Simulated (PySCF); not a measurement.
# GeH2Cl (SMILES [Cl][GeH2]): UCCSD(T)/STO-3G

What is the vertical ionisation energy of GeH2Cl at UCCSD(T)/STO-3G? Input form: a Python script.

The results are computed with PySCF 2.14.0.

4 further runs of the same task are left out: 4 set aside as unsound or not needed.

## 1. Starting point

The species is GeH2Cl (4 atoms), meant as a doublet with charge 0. As SMILES, `[Cl][GeH2]`. Geometry: relaxed at PBE0-D4/def2-TZVP.

Bond lengths: Cl1–Ge2 2.156 Å, Ge2–H3 1.546 Å, Ge2–H4 1.546 Å. Angles: Cl1–Ge2–H3 106.8°, Cl1–Ge2–H4 106.8°, H3–Ge2–H4 112.3°.

## 2. The energy at UCCSD(T)/STO-3G

The input, input.py:

```python
from pyscf import gto, cc

mol = gto.M(
    atom=[
    ('Cl', (-1.562900, 0.305200, 0.993500)),
    ('Ge', (0.106700, -0.451100, -0.141600)),
    ('H', (0.072700, 0.259600, -1.514200)),
    ('H', (1.383400, -0.113700, 0.662300)),
],
    charge=0,
    verbose=3,
    max_memory=1860,
    basis='sto-3g',
    spin=1,
)

hf = mol.UHF()
hf.conv_tol = 1e-10
hf.kernel()
if not hf.converged:
    hf = hf.newton().run(hf.mo_coeff, hf.mo_occ)

mycc = cc.CCSD(hf, frozen=14)
mycc.kernel()
e_t = mycc.ccsd_t()
e_tot = mycc.e_tot + e_t
print('E = %.10f Eh' % e_tot)
```

Started as:

```console
$ OMP_NUM_THREADS=1 python input.py
```

What it wrote:

```text
converged SCF energy = -2507.50633637417  <S^2> = 0.75158583  2S+1 = 2.0015852
E(UCCSD) = -2507.555017161968  E_corr = -0.04868078779958925
UCCSD(T) correction = -0.000711691345983363
E = -2507.5557288533 Eh
```

Run time: 0.78 s. Hardware: 1 thread of Arm Neoverse V2, shared host; peak memory 0.12 GiB.

## 3. The singlet cation, same level

The input, start.xyz:

```xyz
4
ClGeH2
Cl    -1.562900     0.305200     0.993500
Ge     0.106700    -0.451100    -0.141600
H      0.072700     0.259600    -1.514200
H      1.383400    -0.113700     0.662300
```

The input, job.py:

```python
from pyscf import gto, scf, cc

system = gto.M(
    atom='start.xyz',
    verbose=3,
    spin=0,
    basis='sto-3g',
    charge=1,
    max_memory=1860,
)

mf = scf.RHF(system)
mf.conv_tol = 1e-10
mf.kernel()
if not mf.converged:
    mf = mf.newton().run(mf.mo_coeff, mf.mo_occ)

mycc = cc.CCSD(mf, frozen=14)
mycc.kernel()
e_t = mycc.ccsd_t()
etot = mycc.e_tot + e_t
print('Final energy', etot)
```

Started as:

```console
$ OMP_NUM_THREADS=1 python job.py
```

What it wrote:

```text
converged SCF energy = -2507.24659334954
E(CCSD) = -2507.316440294366  E_corr = -0.06984694482882355
CCSD(T) correction = -0.00301091257687228
Final energy -2507.3194512069426
```

Run time: 0.7 s. Hardware: 1 thread of Arm Neoverse V2, shared host; peak memory 0.1 GiB.

## 4. Outcome

Level: UCCSD(T)/STO-3G, 14 core orbitals frozen.

```
                                                                  quantity           value
                                              doublet GeH2Cl: total energy  -2507.55573 Eh
                      doublet GeH2Cl: dipole moment (Hartree–Fock density)          3.22 D
doublet GeH2Cl: HOMO energy (Hartree–Fock orbitals) (highest over α and β)        -7.45 eV
 doublet GeH2Cl: LUMO energy (Hartree–Fock orbitals) (lowest over α and β)         3.96 eV
              doublet GeH2Cl: correlation energy (14 core orbitals frozen)       -49.4 mEh
                                            doublet GeH2Cl: (T) correction       -0.71 mEh
                         doublet GeH2Cl: ⟨S²⟩ of the reference determinant           0.752
                                             doublet GeH2Cl: T1 diagnostic           0.006
                                              singlet cation: total energy  -2507.31945 Eh
                       singlet cation: HOMO energy (Hartree–Fock orbitals)       -17.16 eV
                       singlet cation: LUMO energy (Hartree–Fock orbitals)        -6.50 eV
                     singlet cation: HOMO–LUMO gap (Hartree–Fock orbitals)        10.66 eV
              singlet cation: correlation energy (14 core orbitals frozen)       -72.9 mEh
                                            singlet cation: (T) correction       -3.01 mEh
                                             singlet cation: T1 diagnostic           0.023
                        vertical ionisation energy (to the singlet cation)        6.429 eV
```

In words: The vertical ionisation energy comes to 6.43 eV (148 kcal/mol). Only the singlet of the ionised species was computed; a triplet could lie lower. In a minimal basis such a difference can be off by several eV, whatever the method. Mulliken charges (doublet GeH2Cl) of the mean-field density run from -0.39 on Cl1 to +0.59 on Ge2; they depend strongly on the basis. The triples (doublet GeH2Cl) make up 1.4 % of the correlation energy. The T1 diagnostic (singlet cation) of 0.023 is above the customary mark for such species, so a single reference may not serve.
